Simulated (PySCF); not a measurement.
# C3H11GaO: runs on many settings

Which settings matter for C3H11GaO (`CC[O+](C)[GaH3-]`)?

The runs use PySCF 2.14.0, with density-fitted response routines of our own; the level of theory stands in each step. All values are computed, except where a source is named. Atoms are numbered from 0 throughout.

## (1) The molecule as given

16 atoms, charge 0, multiplicity 1; geometry from: GFN2-xTB.

Bonds of the start (Å): C0–C1 1.52, C1–O2 1.42, O2–C3 1.42, O2–Ga4 2.07, C0–H5 1.09, C0–H6 1.09, C0–H7 1.09, C1–H8 1.10, C1–H9 1.10, C3–H10 1.09, C3–H11 1.09, C3–H12 1.09, Ga4–H13 1.55, Ga4–H14 1.55, Ga4–H15 1.55.

## (2) Excited states and response: OPBE/def2-SVPD

What the job is given:

```
{"job": {"kind": "uv", "xc": "OPBE", "basis": "def2-SVPD", "nstates": 12, "ntriplets": 5, "tda": false, "scf": {"aux": "def2-universal-jkfit"}}, "charge": 0, "multiplicity": 1}
C     -1.884581     0.008910     0.598652
C     -0.810249     0.210396    -0.459721
O      0.490440    -0.154168    -0.010108
C      0.725618    -1.544082     0.120452
Ga     1.717679     1.443198     0.472624
H     -2.817020     0.447209     0.254393
H     -2.054483    -1.046081     0.801206
H     -1.581863     0.504226     1.519978
H     -0.724279     1.276939    -0.702299
H     -1.046563    -0.347610    -1.374965
H      0.558774    -2.050174    -0.835836
H      0.088619    -1.986748     0.890024
H      1.770341    -1.649805     0.412918
H      2.913315     0.628340     1.030308
H      1.844694     2.075197    -0.940443
H      0.801960     2.193198     1.478888
```

Level: TDDFT OPBE/def2-SVPD, vertical, gas phase, core orbitals frozen in the response.

Command:

```console
OMP_NUM_THREADS=1 python probes_run.py task.json out
```

This one command runs all jobs of the session in turn.

Standard output:

```text
final grid: 117216 points
cycle   1  E = -2120.9785000059  dE = -3.897e-01  |g| = 6.084e-01  |ddm| = 4.886e+00
cycle   2  E = -2120.8779222922  dE =  1.006e-01  |g| = 9.765e-01  |ddm| = 1.669e+00
cycle   3  E = -2121.0457868556  dE = -1.679e-01  |g| = 1.610e-01  |ddm| = 1.092e+00
cycle   4  E = -2121.0508818231  dE = -5.095e-03  |g| = 5.157e-02  |ddm| = 2.304e-01
cycle   5  E = -2121.0513502821  dE = -4.685e-04  |g| = 8.478e-03  |ddm| = 7.018e-02
cycle   6  E = -2121.0513629791  dE = -1.270e-05  |g| = 3.079e-03  |ddm| = 1.960e-02
cycle   7  E = -2121.0513650053  dE = -2.026e-06  |g| = 6.568e-04  |ddm| = 5.190e-03
cycle   8  E = -2121.0513650975  dE = -9.218e-08  |g| = 1.397e-04  |ddm| = 1.214e-03
cycle   9  E = -2121.0513651029  dE = -5.371e-09  |g| = 2.742e-05  |ddm| = 3.564e-04
cycle  10  E = -2121.0513651031  dE = -2.583e-10  |g| = 6.566e-06  |ddm| = 7.395e-05
converged SCF energy = -2121.0513651031

Static polarisability (au): isotropic 76.907, principal 71.607 77.007 82.106

Singlet excitations
state   eV       nm        f      main configurations
  1   5.7536    215.5   0.02063   H->L 0.99
  2   5.9292    209.1   0.00922   H->L+1 0.99
  3   5.9745    207.5   0.02112   H-1->L 0.99
  4   6.1321    202.2   0.00196   H-1->L+1 0.99
  5   6.5944    188.0   0.00367   H->L+2 0.93
  6   6.6523    186.4   0.03581   H->L+3 0.91
  7   6.8047    182.2   0.00600   H->L+4 0.75, H-1->L+2 0.20
  8   6.8351    181.4   0.02054   H-1->L+2 0.65, H->L+4 0.22, H-1->L+3 0.12
  9   6.8723    180.4   0.04187   H-1->L+3 0.82, H-1->L+2 0.14
 10   7.0153    176.7   0.01361   H-1->L+4 0.96
 11   7.1106    174.4   0.01892   H->L+5 0.95
 12   7.1372    173.7   0.00865   H-2->L 0.98

Triplet excitations (Tamm-Dancoff, eV): 5.5614 5.7168 5.7348 5.9391 6.5064
```

It took 32 s on 1 thread of Arm Neoverse V2, shared host; peak memory 0.72 GiB.

The orbitals next to the gap, with their largest atomic shares:

```csv
orbital,eV,atoms
HOMO−3,-8.57,"O2 25 %, Ga4 15 %, C1 11 %"
HOMO−2,-7.42,"O2 50 %, C3 9 %, C1 8 %"
HOMO−1,-6.27,"Ga4 39 %, H13 34 %, H15 12 %"
HOMO,-6.05,"Ga4 36 %, H14 26 %, H15 22 %"
LUMO,-0.32,"Ga4 17 %, C3 15 %, C0 12 %"
LUMO+1,-0.20,"Ga4 40 %, O2 11 %, H14 7 %"
LUMO+2,0.52,"Ga4 22 %, C3 16 %, H10 11 %"
```

With each of the 12 states as a Gaussian band of 0.4 eV half-width at 1/e, the curve within the window shown has maxima at 210 nm (ε 2,000), 181 nm (ε 5,200) L/(mol cm). Beyond the last state computed it falls off for lack of states. The curve at chosen wavelengths:

nm, ε (L/mol/cm) and a bar:
```
      167       1144 ######
      170       2112 ############
      173       3272 ###################
      176       4345 #########################
      179       5033 #############################
      182       5159 ##############################
      185       4743 ############################
      187       4257 #########################
      190       3409 ####################
      193       2641 ###############
      196       2115 ############
      199       1872 ##########
      202       1852 ##########
      205       1942 ###########
      208       2030 ###########
      211       2037 ###########
      214       1932 ###########
      217       1724 ##########
      220       1449 ########
      222       1251 #######
      225        959 #####
      228        699 ###
      231        486 ##
      234        323 #
      237        207 
      240        127
```

Ground-state properties from the same run:

```csv
property,computed
dipole moment (D),4.70
polarisability (Å³),11.40
HOMO–LUMO gap (eV),5.72
−ε(HOMO) (eV),6.05
```

## (3) Nuclear shieldings: KT2/3-21G

Settings changed since step 2:

```diff
@@ -1,2 +1,2 @@
-{"job": {"kind": "uv", "xc": "OPBE", "basis": "def2-SVPD", "nstates": 12, "ntriplets": 5, "tda": false, "scf": {"aux": "def2-universal-jkfit"}}, "charge": 0, "multiplicity": 1}
+{"job": {"kind": "nmr", "xc": "KT2", "basis": "3-21G", "pop": false, "scf": {"guess": "sap"}}, "charge": 0, "multiplicity": 1}
 C     -1.884581     0.008910     0.598652
```

With the program's defaults for keys left out, this is: GIAO KT2/3-21G NMR shielding, non-relativistic, gas phase.

Standard output:

```text
final grid: 117216 points
cycle   1  E = -2066.7536532236  dE =  4.654e+01  |g| = 6.202e+00  |ddm| = 2.739e+01
cycle   2  E = -1852.6693899189  dE =  2.141e+02  |g| = 1.264e+01  |ddm| = 3.865e+01
cycle   3  E = -2101.8899379643  dE = -2.492e+02  |g| = 6.991e+00  |ddm| = 2.731e+01
cycle   4  E = -2086.5724328392  dE =  1.532e+01  |g| = 6.581e+00  |ddm| = 1.605e+01
cycle   5  E = -2108.8393570301  dE = -2.227e+01  |g| = 4.962e+00  |ddm| = 1.803e+01
cycle   6  E = -2117.2571333214  dE = -8.418e+00  |g| = 3.655e+00  |ddm| = 1.260e+01
cycle   7  E = -2120.8266975466  dE = -3.570e+00  |g| = 1.679e+00  |ddm| = 5.094e+00
cycle   8  E = -2119.7389613096  dE =  1.088e+00  |g| = 1.830e+00  |ddm| = 5.321e+00
cycle   9  E = -2121.6026210584  dE = -1.864e+00  |g| = 5.014e-01  |ddm| = 5.331e+00
cycle  10  E = -2121.6300957973  dE = -2.747e-02  |g| = 4.165e-01  |ddm| = 1.025e+00
cycle  11  E = -2121.6659643963  dE = -3.587e-02  |g| = 9.962e-02  |ddm| = 4.540e-01
cycle  12  E = -2121.6681038942  dE = -2.139e-03  |g| = 1.569e-02  |ddm| = 1.007e-01
cycle  13  E = -2121.6681763170  dE = -7.242e-05  |g| = 6.148e-03  |ddm| = 2.955e-02
cycle  14  E = -2121.6681876003  dE = -1.128e-05  |g| = 1.344e-03  |ddm| = 9.458e-03
cycle  15  E = -2121.6681881738  dE = -5.736e-07  |g| = 2.928e-04  |ddm| = 2.150e-03
cycle  16  E = -2121.6681882059  dE = -3.208e-08  |g| = 4.263e-05  |ddm| = 5.560e-04
cycle  17  E = -2121.6681882066  dE = -6.326e-10  |g| = 1.408e-05  |ddm| = 7.843e-05
converged SCF energy = -2121.6681882066

GIAO shielding tensors (ppm)
atom      isotropic    diamagn.    paramagn.     s11        s22        s33       span
  0 C      194.736     249.411     -54.676    178.440    198.187    207.579     29.139
  1 C      140.685     244.485    -103.800    109.926    120.325    191.805     81.879
  2 O      345.159     385.620     -40.461    300.582    336.494    398.402     97.820
  3 C      153.379     247.900     -94.522    118.527    135.525    206.084     87.557
  4 Ga    1956.192    2625.093    -668.900   1849.231   1918.160   2101.185    251.954
  5 H       32.202      30.913       1.290     28.102     29.160     39.345     11.243
  6 H       31.566      30.764       0.802     26.610     31.044     37.043     10.433
  7 H       31.516      29.898       1.618     26.821     31.018     36.710      9.889
  8 H       28.247      31.507      -3.260     21.987     29.621     33.132     11.145
  9 H       29.464      31.322      -1.858     24.388     29.345     34.657     10.269
 10 H       29.869      30.146      -0.277     26.044     26.992     36.572     10.529
 11 H       29.136      30.270      -1.134     24.543     27.298     35.567     11.024
 12 H       28.632      30.185      -1.553     22.946     27.882     35.068     12.122
 13 H       27.614      31.006      -3.391     20.316     26.045     36.482     16.166
 14 H       27.445      30.991      -3.546     20.328     25.746     36.262     15.935
 15 H       27.396      31.102      -3.706     19.974     26.634     35.580     15.607
```

Run time: 9.8 s. Hardware: 1 thread of Arm Neoverse V2, shared host; peak memory 0.62 GiB.

Shifts follow as δ = σ(reference) − σ, with reference shieldings (ppm) from runs at the same level and on the same kind of geometry: 1H TMS 33.21, 13C TMS 207.8, 17O H2O 323.0. The references are single molecules in the gas phase, so shifts against H2O, NH3, PH3, H3PO4 or CFCl3 are not on the usual liquid scales and can be off by tens of ppm. Atoms listed in one row are averaged.

```csv
atoms,environment,σ (ppm),δ (ppm)
C1,sp3 CH2 bonded to O,140.7,67.1
C3,methyl carbon bonded to O,153.4,54.4
C0,methyl carbon,194.7,13.0
"H13, H14, H15",hydrogen on a Ga bonded to O,27.49,5.73
"H8, H9",hydrogen on an sp3 CH2 bonded to O,28.86,4.36
"H10, H11, H12",hydrogen on a methyl carbon bonded to O,29.21,4.00
"H5, H6, H7",hydrogen on a methyl carbon,31.76,1.45
O2,donor oxygen of a Lewis adduct,345.2,-22.2
Ga4,"Ga bonded to O, 3 H",1956,–
```

## (4) Ultraviolet spectrum: BLYP/pcSseg-1 in chloroform

Settings changed since step 3:

```diff
@@ -1,2 +1,2 @@
-{"job": {"kind": "nmr", "xc": "KT2", "basis": "3-21G", "pop": false, "scf": {"guess": "sap"}}, "charge": 0, "multiplicity": 1}
+{"job": {"kind": "uv", "xc": "BLYP", "basis": "pcSseg-1", "solvent": "chloroform", "nstates": 6, "ntriplets": 2, "tda": false, "scf": {"guess": "sap", "conv": 1e-06}}, "charge": 0, "multiplicity": 1}
 C     -1.884581     0.008910     0.598652
```

Method: TDDFT BLYP/pcSseg-1, vertical, IEF-PCM chloroform (non-equilibrium linear response), core orbitals frozen in the response.

Standard output:

```text
final grid: 117216 points
cycle   1  E = -2069.5304518134  dE =  4.258e+01  |g| = 7.660e+00  |ddm| = 2.948e+01
cycle   2  E = -1832.6527047180  dE =  2.369e+02  |g| = 2.285e+01  |ddm| = 3.387e+01
cycle   3  E = -2001.6379550360  dE = -1.690e+02  |g| = 1.628e+01  |ddm| = 1.327e+01
cycle   4  E = -2065.9418408019  dE = -6.430e+01  |g| = 1.474e+01  |ddm| = 6.836e+00
cycle   5  E = -2024.7966212623  dE =  4.115e+01  |g| = 1.737e+01  |ddm| = 5.784e+00
cycle   6  E = -2024.1916743684  dE =  6.049e-01  |g| = 1.724e+01  |ddm| = 1.690e-01
cycle   7  E = -2031.1785685449  dE = -6.987e+00  |g| = 1.825e+01  |ddm| = 1.341e+00
cycle   8  E = -2061.2099087972  dE = -3.003e+01  |g| = 1.694e+01  |ddm| = 4.354e+00
cycle   9  E = -2070.5799013801  dE = -9.370e+00  |g| = 1.393e+01  |ddm| = 2.237e+00
cycle  10  E = -1990.9468692590  dE =  7.963e+01  |g| = 1.756e+01  |ddm| = 3.479e+01
cycle  11  E = -2103.6333455141  dE = -1.127e+02  |g| = 6.970e+00  |ddm| = 3.854e+01
cycle  12  E = -2107.6417480257  dE = -4.008e+00  |g| = 6.742e+00  |ddm| = 2.186e+01
cycle  13  E = -2119.8801208940  dE = -1.224e+01  |g| = 2.379e+00  |ddm| = 5.049e+00
cycle  14  E = -2120.1496872140  dE = -2.696e-01  |g| = 1.560e+00  |ddm| = 1.613e+00
cycle  15  E = -2120.5215909619  dE = -3.719e-01  |g| = 1.097e+00  |ddm| = 1.189e+00
cycle  16  E = -2120.7028769951  dE = -1.813e-01  |g| = 4.277e-01  |ddm| = 4.258e-01
cycle  17  E = -2120.7416804551  dE = -3.880e-02  |g| = 1.769e-01  |ddm| = 5.446e-01
cycle  18  E = -2120.7471599965  dE = -5.480e-03  |g| = 6.836e-02  |ddm| = 1.798e-01
cycle  19  E = -2120.7483000177  dE = -1.140e-03  |g| = 8.405e-03  |ddm| = 5.673e-02
cycle  20  E = -2120.7483163130  dE = -1.630e-05  |g| = 1.988e-03  |ddm| = 9.861e-03
cycle  21  E = -2120.7483170429  dE = -7.299e-07  |g| = 8.113e-04  |ddm| = 2.019e-03
converged SCF energy = -2120.7483170429

Static polarisability (au): isotropic 86.450, principal 82.243 85.254 91.852

Singlet excitations
state   eV       nm        f      main configurations
  1   6.0568    204.7   0.00049   H->L 1.00
  2   6.4102    193.4   0.00530   H-1->L 1.00
  3   6.9367    178.7   0.00034   H-2->L 0.98
  4   7.0374    176.2   0.03546   H->L+1 0.98
  5   7.3484    168.7   0.02122   H-1->L+1 0.99
  6   7.7394    160.2   0.00790   H->L+2 0.78, H->L+3 0.12

Triplet excitations (Tamm-Dancoff, eV): 5.7906 6.0861
```

It took 22 s on 1 thread of Arm Neoverse V2, shared host; peak memory 0.78 GiB.

In short: HOMO -6.25 eV, LUMO -0.30 eV; lowest singlet 6.06 eV.

(Part 1 of 2 ends here.)
